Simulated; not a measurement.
# HfGe (P-6m2): convergence with wavefunction cutoff

Aim: find how far wavefunction cutoff must go before the results for HfGe settle, at r2SCAN. This setting moves, with any that are tied to it; all else stays.

All numbers are computed with an electronic-structure code; they aren't measurements. Logs are shortened: lines on timing, memory, paths and dates and some standing lists are left out, and cuts for length are marked.

**1. The crystal as given**

It takes space group P-6m2 (No. 187, hexagonal). Conventional cell: a = 3.934 Å, b = 3.934 Å, c = 3.510 Å, α = 90.00°, β = 90.00°, γ = 120.00°. Hf (site symmetry -6m2) has 3 Ge at 2.27 Å as nearest neighbours. Around Ge (site symmetry -6m2) lie 3 Hf at 2.27 Å.

The cell was built by a generator and needn't be a form met in nature.

**2. With wavefunction cutoff 200 eV**

Input file input.yaml:

```yaml
crystal:
  lattice:
    - [3.93350939, 0.0, 0.0]
    - [-1.96675469, 3.40651905, 0.0]
    - [0.0, 0.0, 3.50961939]
  atoms:
    - { symbol: Hf, position: [0.0, 0.0, 0.5] }
    - { symbol: Ge, position: [0.33333333, 0.66666667, 0.5] }
hamiltonian:
  xc: r2scan
  pseudopotentials: { kind: paw_fr }
magnetization:
  noncollinear: true
  spin_orbit: true
kpoints:
  mp_grid: { grid: [7, 7, 6] }
scf:
  occupations: { method: methfessel_paxton, width: 0.1 }
output:
  forces: true
  stress: true
  eigenvalues: true
basis:
  ecutwfc: "200 eV"
```

Potentials or basis: built-in PAW.

Started as:

```
$ dft run input.yaml --threads 2 --pin off --max-ram 5632MiB --backend cpu --events-out ev --progress --plain --runs-dir out
```

The log of the run:

```text
Warning: basis.ecutwfc = 200 eV is below the records' recommended 500 eV, and the density's cutoff is lower with it unless basis.ecutrho_ratio is high enough to keep the records' density cutoff: compare with a run at a higher cutoff
Warning: RAYON_NUM_THREADS=2 ignored (pool sized by the plan → 2); use --threads N
Engine: dft, aarch64-unknown-linux-gnu
Pseudopotentials: kind: paw_fr
Pseudopotential: Hf, paw_fr, valence charge 26, recommended cutoff 500 eV (meta_gga), Hf.paw#standard-fr
Pseudopotential: Ge, paw_fr, valence charge 14, recommended cutoff 500 eV (meta_gga), Ge.paw#standard-fr
Functional definition: r2SCAN
  parameter k0 = 0.174
  parameter k1 = 0.065
  parameter a1 = 4.9479
  exchange = r2scan_x(k0 = k0, k1 = k1, a1 = a1)
  correlation = r2scan_c
non-collinear run that drives no moment, with spin-orbit: no starting moment large enough to seed its density (crystal.atoms[].spin), no starting occupations that ask for one, no magnetisation constraint and no magnetic field, so the semilocal B_xc is pinned to zero
Crystal: 2 atoms, lattice volume = 47.027 Å³
Basis set: ecut = 200 eV, 279 PW (Γ), exchange–correlation on 80×80×72 points (64 copies of the dense FFT grid, shifted against one another)
Bands: 48, of which v1, the nominal top of the filled ones, is band 40 counted from 1 (39 counted from 0)
Symmetry: 12 space group operations + 12 with time reversal
Magnetic group: BNS 187.210 (UNI 1440), of the structure as read, at distance tolerance 3.6e-5 Å
k-points: 32 of 294 (time reversal used)
Projection manifold: j_resolved (fully-relativistic pseudo-atomic orbitals)
Non-local potential: Hf, projectors of the file, l = 0: 3, l = 1: 4, l = 2: 4, l = 3: 6
Non-local potential: Ge, projectors of the file, l = 0: 2, l = 1: 4, l = 2: 6, l = 3: 2
PAW form: soft (Blöchl's): semilocal exchange-correlation on the pseudo side does not see the compensation charge
PAW frozen core: Hf, regenerated for the run's functional (the file was generated under x = pbe(κ = 0.804, μ = 0.2195149727645171), c = pbe(β = 0.06672455060314922))
PAW frozen core: Ge, regenerated for the run's functional (the file was generated under x = pbe(κ = 0.804, μ = 0.2195149727645171), c = pbe(β = 0.06672455060314922))
PAW one-centre angular grid: Hf, 974 points (default); XC on 224 Gauss nodes
PAW one-centre angular grid: Ge, 590 points (default); XC on 269 of its mesh's 2687 points in the sphere
Initial density: superposition of atomic densities (chi_scale 0.1, normalization cell, long waves kept (reshape's long-wave potential 0.00 eV rms))
Initial wavefunctions: pseudopotential atomic-orbital guess
Functional: x = r2scan, c = r2scan; τ floored in thin density (d = 2e-4 eV/Å³)
SCF iter   1: F=—  HF=-19991.963407 eV  |F-HF|=—  |Δ(HF+E_count)|=         —  Δρ=8.83e-2  dr2=2.32e0  dr2_τ=6.23e-2  dr2_m=0.00e0 (ungated)  ethr=3.10e-3  |M|=0.00e0 ∫|m|=0.00e0 μB  |m|>n=0.0e0 m-floor=0.0e0 τ_xc=0.0e0  β_m=0.30  ⟨swp⟩=5.8  Hψ=6114  notcnv=0
preconditioner: auto → Kerker (q_TF=auto, 2.656 Å⁻¹)  [metal: Δε(μ)=0.012 eV  Ē_g=18.157 eV  σ=0.100 eV  W_gap=0.10  n_scr=20 (ndim 8)  ℏωp=32.5 eV  f_vac=0.044  D(μ)=1.32/eV (n_scr^D=8)]
spin=Noncollinear: Kerker preconditioning applied to the charge; magnetization (m_x, m_y, m_z) channels mix plain (no charge-response kernel on spin).
SCF iter   2: F=—  HF=-19989.619350 eV  |F-HF|=—  |Δ(HF+E_count)|=    2.34e0  S|Δr|=    0.00e0  Δρ=5.18e-2  dr2=1.06e0  dr2_τ=4.21e-3  dr2_m=0.00e0 (ungated)  ethr=3.10e-3  |M|=0.00e0 ∫|m|=0.00e0 μB  |m|>n=0.0e0 m-floor=0.0e0 τ_xc=0.0e0  β_m=0.52  ⟨swp⟩=2.0  Hψ=3040  notcnv=0  defer=80
SCF iter   3: F=—  HF=-19988.738840 eV  |F-HF|=—  |Δ(HF+E_count)|=   8.81e-1  S|Δr|=    0.00e0  Δρ=2.08e-2  dr2=3.53e-1  dr2_τ=1.02e-3  dr2_m=0.00e0 (ungated)  ethr=2.64e-3  |M|=0.00e0 ∫|m|=0.00e0 μB  |m|>n=0.0e0 m-floor=0.0e0 τ_xc=0.0e0  β_m=0.76  ⟨swp⟩=2.0  Hψ=2912  notcnv=0  defer=80
SCF iter   4: F=—  HF=-19988.665349 eV  |F-HF|=—  |Δ(HF+E_count)|=   7.35e-2  S|Δr|=    0.00e0  Δρ=6.09e-3  dr2=2.96e-2  dr2_τ=4.86e-4  dr2_m=0.00e0 (ungated)  ethr=8.84e-4  |M|=0.00e0 ∫|m|=0.00e0 μB  |m|>n=0.0e0 m-floor=0.0e0 τ_xc=0.0e0  β_m=0.83  ⟨swp⟩=2.0  Hψ=1902  notcnv=0  defer=80
SCF iter   5: F=—  HF=-19988.666025 eV  |F-HF|=—  |Δ(HF+E_count)|=   6.76e-4  S|Δr|=    0.00e0  Δρ=2.64e-3  dr2=5.37e-3  dr2_τ=1.53e-5  dr2_m=0.00e0 (ungated)  ethr=7.41e-5  |M|=0.00e0 ∫|m|=0.00e0 μB  |m|>n=0.0e0 m-floor=0.0e0 τ_xc=0.0e0  β_m=0.92  ⟨swp⟩=2.1  Hψ=2977  notcnv=0  defer=78
SCF iter   6: F=—  HF=-19988.666682 eV  |F-HF|=—  |Δ(HF+E_count)|=   6.57e-4  S|Δr|=    0.00e0  Δρ=8.42e-4  dr2=4.58e-4  dr2_τ=2.81e-6  dr2_m=0.00e0 (ungated)  ethr=1.34e-5  |M|=0.00e0 ∫|m|=0.00e0 μB  |m|>n=0.0e0 m-floor=0.0e0 τ_xc=0.0e0  β_m=0.96  ⟨swp⟩=2.0  Hψ=1714  notcnv=0  defer=78
SCF iter   7: F=—  HF=-19988.666799 eV  |F-HF|=—  |Δ(HF+E_count)|=   1.18e-4  S|Δr|=    0.00e0  Δρ=2.23e-4  dr2=2.66e-5  dr2_τ=3.69e-7  dr2_m=0.00e0 (ungated)  ethr=1.15e-6  |M|=0.00e0 ∫|m|=0.00e0 μB  |m|>n=0.0e0 m-floor=0.0e0 τ_xc=0.0e0  β_m=0.98  ⟨swp⟩=2.0  Hψ=2718  notcnv=0  defer=78
SCF iter   8: F=—  HF=-19988.666807 eV  |F-HF|=—  |Δ(HF+E_count)|=   7.61e-6  S|Δr|=    0.00e0  Δρ=6.92e-5  dr2=3.00e-6  dr2_τ=1.54e-8  dr2_m=0.00e0 (ungated)  ethr=6.65e-8  |M|=0.00e0 ∫|m|=0.00e0 μB  |m|>n=0.0e0 m-floor=0.0e0 τ_xc=0.0e0  β_m=0.99  ⟨swp⟩=2.0  Hψ=2752  notcnv=0  defer=78
SCF iter   9: F=—  HF=-19988.666809 eV  |F-HF|=—  |Δ(HF+E_count)|=   1.88e-6  S|Δr|=    0.00e0  Δρ=2.01e-5  dr2=1.55e-7  dr2_τ=1.93e-9  dr2_m=0.00e0 (ungated)  ethr=7.49e-9  |M|=0.00e0 ∫|m|=0.00e0 μB  |m|>n=0.0e0 m-floor=0.0e0 τ_xc=0.0e0  β_m=0.99  ⟨swp⟩=2.0  Hψ=1951  notcnv=0  defer=78
SCF iter  10: F=-19988.666809 eV  HF=-19988.666809 eV  |F-HF|=1.97e-8  |Δ(HF+E_count)|=   2.59e-7  S|Δr|=    0.00e0  Δρ=5.53e-6  dr2=1.26e-8  dr2_τ=4.87e-10  dr2_m=0.00e0 (ungated)  ethr=2.50e-10  |M|=0.00e0 ∫|m|=0.00e0 μB  |m|>n=0.0e0 m-floor=0.0e0 τ_xc=0.0e0  ⟨swp⟩=9.3  Hψ=5632  notcnv=0
SCF 1 converged in 10 iterations: F = -19988.666809 eV  dr2 = 1.26e-8
SCF converged after 10 iterations
Stability not checked: this state was not tested for a lower state beside it, because cold or Methfessel-Paxton smearing, or corrected tetrahedra, fill the levels in a way that the test cannot read (fill_not_monotonic; see scf.lower_state_search)
Magnetization: |M| = 0.0000 μB,  M = (+0.0000, +0.0000, +0.0000) μB
Absolute magnetization: 0.0000 μB (∫|m|)
  site 0: m = (+0.0000, +0.0000, +0.0000) μB, |m| = 0.0000 μB  (R = 0.94 Å)
  site 1: m = (+0.0000, +0.0000, +0.0000) μB, |m| = 0.0000 μB  (R = 0.94 Å)
Free energy (F): -19988.666809 eV
Harris-Foulkes:  -19988.666809 eV  (|F-HF|=1.97e-8)
Internal energy: -19988.665565 eV  (E = F + TS)
E sigma→0 (E₀):  -19988.666498 eV
Entropy (-TS):   -0.001245 eV (-0.622 meV/atom)
Fermi energy:    12.574850 eV
--- Per-component energies (eV) ---
  E_band       = -387.345424
  E_kinetic    = 574.228148
  E_local      = -8898.782468  (includes V_loc(G=0)·N_el)
  E_nonlocal   = -713.724908
  E_hartree    = 4089.544789
  E_xc         = -359.013034
  E_vxc        = -371.055963  (∫ρ·V_xc dr)
  E_paw        = -9077.311606  (= ΣΔE_a)
  E_vpaw       = 823.781077  (= ΣTr[D̂ρ^β])
  E_aug_tail   = -0.001070  (compensation charges beyond the density's cutoff)
  E_vtau       = 19.125469  (kinetic-family band-sum trace: ∫τ·v_τ [+ j·A + Jᵃ·Aᵃ] dr)
  E_ewald      = -5602.851998
  E_core_change = -0.753417  (= ΣΔE_core)
  E_smearing   = -0.001245  (= −TS)
  E_closure    = 0.000000  (closes the sum)
  Σ components = -19988.666809   (vs F -19988.666809, Δ=0.00e0)
--- Forces (eV/Å), atoms counted from 1 ---
  atom   1  Hf     0.00000000    -0.00000000    -0.00000000
  atom   2  Ge     0.00000000     0.00000000     0.00000000
  max |Σ_I F_I| component: 9.25e-17 eV/Å
--- Stress (GPa, compression-positive) ---
       58.143514       0.000000       0.000000
        0.000000      58.143514       0.000000
        0.000000       0.000000      -4.593236
  P = ⅓ Tr σ = 37.2313 GPa (372.313 kbar)
--- Band table (eV; the first three rows and the last of 32) ---
  k-point 0: bands = ["-52.8081", "-52.8081", "-25.8242", "-25.8242", "-18.2114", "-18.2114", "-17.9536", "-17.9536", "-15.6466", "-15.6466", "-15.5287", "-15.5287", "-15.1936", "-15.1936", "-14.8944", "-14.8944", "-14.8074", "-14.8074", "-6.1436", "-6.1436", "-6.1343", "-6.1343", "-6.1028", "-6.1028", "-4.2566", "-4.2566", "-4.2384", "-4.2384", "-4.2257", "-4.2257", "-4.1866", "-4.1866", "2.0208", "2.0208", "9.8450", "9.8450", "9.8720", "9.8720", "11.2517", "11.2517", "15.2204", "15.2204", "15.9575", "15.9575", "16.2095", "16.2095", "18.3892", "18.3892"]
  k-point 1: bands = ["-52.8416", "-52.8416", "-25.9487", "-25.9487", "-18.2918", "-18.2917", "-18.1005", "-18.1005", "-15.9930", "-15.9930", "-15.8659", "-15.8396", "-15.3812", "-15.3812", "-15.3394", "-15.3394", "-15.3144", "-15.2889", "-6.2741", "-6.2741", "-6.2418", "-6.2338", "-6.1828", "-6.1828", "-4.3889", "-4.3889", "-4.3676", "-4.3595", "-4.3370", "-4.3370", "-4.2819", "-4.2819", "2.2342", "2.2342", "9.9206", "9.9284", "9.9553", "9.9553", "10.9760", "10.9760", "14.8733", "14.8733", "15.3513", "15.3513", "15.5109", "15.5529", "18.6402", "18.6402"]
  k-point 2: bands = ["-52.8338", "-52.8338", "-25.9535", "-25.9535", "-18.2855", "-18.2840", "-18.1520", "-18.1520", "-15.9947", "-15.9947", "-15.8623", "-15.8278", "-15.3819", "-15.3819", "-15.3317", "-15.3317", "-15.3188", "-15.2863", "-6.2735", "-6.2735", "-6.2417", "-6.2343", "-6.1800", "-6.1800", "-4.3918", "-4.3918", "-4.3603", "-4.3529", "-4.3412", "-4.3412", "-4.2763", "-4.2763", "2.7655", "2.7655", "9.9364", "9.9364", "10.1305", "10.1392", "10.1802", "10.1802", "14.4581", "14.4581", "14.6814", "14.7146", "16.0796", "16.0796", "19.3074", "19.3074"]
  k-point 31: bands = ["-52.8237", "-52.8236", "-25.9484", "-25.9427", "-18.2412", "-18.1883", "-18.1611", "-18.1444", "-15.9477", "-15.9243", "-15.8936", "-15.8694", "-15.3591", "-15.3260", "-15.2720", "-15.2639", "-15.2260", "-15.2154", "-6.2722", "-6.2632", "-6.2146", "-6.2114", "-6.1486", "-6.1236", "-4.3954", "-4.3861", "-4.3322", "-4.3220", "-4.3046", "-4.3037", "-4.2478", "-4.2147", "4.8097", "5.0886", "9.3218", "9.3631", "10.3632", "10.4639", "12.2676", "12.3111", "12.4117", "12.7794", "14.0573", "14.3656", "15.3867", "15.4709", "17.5839", "17.8986"]
```

Run time: 13 s. Hardware: 2 threads of Arm Neoverse N1, shared host; peak memory 0.55 GiB.

Results:

| Item | Value |
| --- | --- |
| Free energy | -19988.6668 eV |
| Pressure | 37.2 GPa |
| Band gap on the k mesh | none (metal or under the smearing width) |

**3. With wavefunction cutoff 250 eV**

Changes to input.yaml since step 2:

```diff
@@ -23,2 +23,2 @@
 basis:
-  ecutwfc: "200 eV"
+  ecutwfc: "250 eV"
```

Potentials or basis: built-in PAW.

Started as:

```
$ dft run input.yaml --threads 2 --pin off --max-ram 5632MiB --backend cpu --events-out ev --progress --plain --runs-dir out
```

Wall time 18 s (2 threads of Arm Neoverse N1, shared host); peak memory 0.56 GiB.

What came out:

* Free energy: -20001.4106 eV
* Pressure: 37.8 GPa
* Band gap on the k mesh: none (metal or under the smearing width)

**4. With wavefunction cutoff 300 eV**

Changes to input.yaml since step 3:

```diff
@@ -23,2 +23,2 @@
 basis:
-  ecutwfc: "250 eV"
+  ecutwfc: "300 eV"
```

Started as:

```
$ dft run input.yaml --threads 2 --pin off --max-ram 5632MiB --backend cpu --events-out ev --progress --plain --runs-dir out
```

Wall time 19 s (2 threads of Arm Neoverse N1, shared host); peak memory 0.58 GiB.

What came out:

```
Free energy            : -20003.5343 eV
Pressure               : 37.1 GPa
Band gap on the k mesh : none (metal or under the smearing width)
```

**5. With wavefunction cutoff 350 eV**

Changes to input.yaml since step 4:

```diff
@@ -23,2 +23,2 @@
 basis:
-  ecutwfc: "300 eV"
+  ecutwfc: "350 eV"
```

Started as:

```
$ dft run input.yaml --threads 2 --pin off --max-ram 5632MiB --backend cpu --events-out ev --progress --plain --runs-dir out
```

It took 27 s on 2 threads of Arm Neoverse N1, shared host; peak memory 0.61 GiB.

Results:

* Free energy: -20003.7778 eV
* Pressure: 37.0 GPa
* Band gap on the k mesh: none (metal or under the smearing width)

**6. With wavefunction cutoff 400 eV**

Changes to input.yaml since step 5:

```diff
@@ -23,2 +23,2 @@
 basis:
-  ecutwfc: "350 eV"
+  ecutwfc: "400 eV"
```

Potentials or basis: built-in PAW.

Started as:

```
$ dft run input.yaml --threads 2 --pin off --max-ram 5632MiB --backend cpu --events-out ev --progress --plain --runs-dir out
```

Run time: 33 s. Hardware: 2 threads of Arm Neoverse N1, shared host; peak memory 0.65 GiB.

Results (log left out):

| Quantity | Value |
| --- | --- |
| Free energy | -20003.7941 eV |
| Pressure | 36.9 GPa |
| Band gap on the k mesh | none (metal or under the smearing width) |

**7. With wavefunction cutoff 450 eV**

Changes to input.yaml since step 6:

```diff
@@ -23,2 +23,2 @@
 basis:
-  ecutwfc: "400 eV"
+  ecutwfc: "450 eV"
```

Started as:

```
$ dft run input.yaml --threads 2 --pin off --max-ram 5632MiB --backend cpu --events-out ev --progress --plain --runs-dir out
```

Run time: 42 s. Hardware: 2 threads of Arm Neoverse N1, shared host; peak memory 0.69 GiB.

Results (log left out):

```
Free energy            : -20003.7967 eV
Pressure               : 36.9 GPa
Band gap on the k mesh : none (metal or under the smearing width)
```

**8. With wavefunction cutoff 500 eV**

Changes to input.yaml since step 7:

```diff
@@ -23,2 +23,2 @@
 basis:
-  ecutwfc: "450 eV"
+  ecutwfc: "500 eV"
```

Started as:

```
$ dft run input.yaml --threads 2 --pin off --max-ram 5632MiB --backend cpu --events-out ev --progress --plain --runs-dir out
```

Wall time 48 s (2 threads of Arm Neoverse N1, shared host); peak memory 0.73 GiB.

Results (log left out):

```yaml
Free_energy: -20003.7981 eV
Pressure: 36.9 GPa
Band_gap_on_the_k_mesh: none (metal or under the smearing width)
```

**9. With wavefunction cutoff 600 eV**

Changes to input.yaml since step 8:

```diff
@@ -23,2 +23,2 @@
 basis:
-  ecutwfc: "500 eV"
+  ecutwfc: "600 eV"
```

Potentials or basis: built-in PAW.

Started as:

```
$ dft run input.yaml --threads 2 --pin off --max-ram 5632MiB --backend cpu --events-out ev --progress --plain --runs-dir out
```

Wall time 65 s (2 threads of Arm Neoverse N1, shared host); peak memory 0.82 GiB.

Results (log left out):

* Free energy: -20003.7993 eV
* Pressure: 36.9 GPa
* Band gap on the k mesh: none (metal or under the smearing width)

**10. With wavefunction cutoff 800 eV**

Changes to input.yaml since step 9:

```diff
@@ -23,2 +23,2 @@
 basis:
-  ecutwfc: "600 eV"
+  ecutwfc: "800 eV"
```

Started as:

```
$ dft run input.yaml --threads 2 --pin off --max-ram 5632MiB --backend cpu --events-out ev --progress --plain --runs-dir out
```

Run time: 85 s. Hardware: 2 threads of Arm Neoverse N1, shared host; peak memory 1.1 GiB.

Results (log left out):

* Free energy: -20003.8006 eV
* Pressure: 36.9 GPa
* Band gap on the k mesh: none (metal or under the smearing width)

**11. The series at a glance**

```
wavefunction cutoff  energy less the tightest run, at zero smearing (meV/atom)  pressure (GPa)  SCF cycles  CPU time (s)  peak memory (GiB)
             200 eV                                                    7566.83           37.23          10            26               0.55
             250 eV                                                    1194.98           37.76          10            34               0.56
             300 eV                                                     133.17           37.07          10            37               0.58
             350 eV                                                      11.39           36.99          10            52               0.61
             400 eV                                                       3.24           36.94          11            65               0.65
             450 eV                                                       1.97           36.93          11            84               0.69
             500 eV                                                       1.23           36.93          11            95               0.73
             600 eV                                                       0.66           36.93          11           130               0.82
             800 eV                                                       0.00           36.93          11           170                1.1
```

Against the tightest run, the energy stays within 1 meV/atom from 600 eV on; the pressure stays within 0.1 GPa from 350 eV on. The tightest run that finished is the yardstick and may itself not be fully converged.

Caveats: the pressure on the cell as given is tens of GPa; the PAW data sets come from PBE, with cores solved anew for the run's functional, which leaves a small shift of forces and pressure.
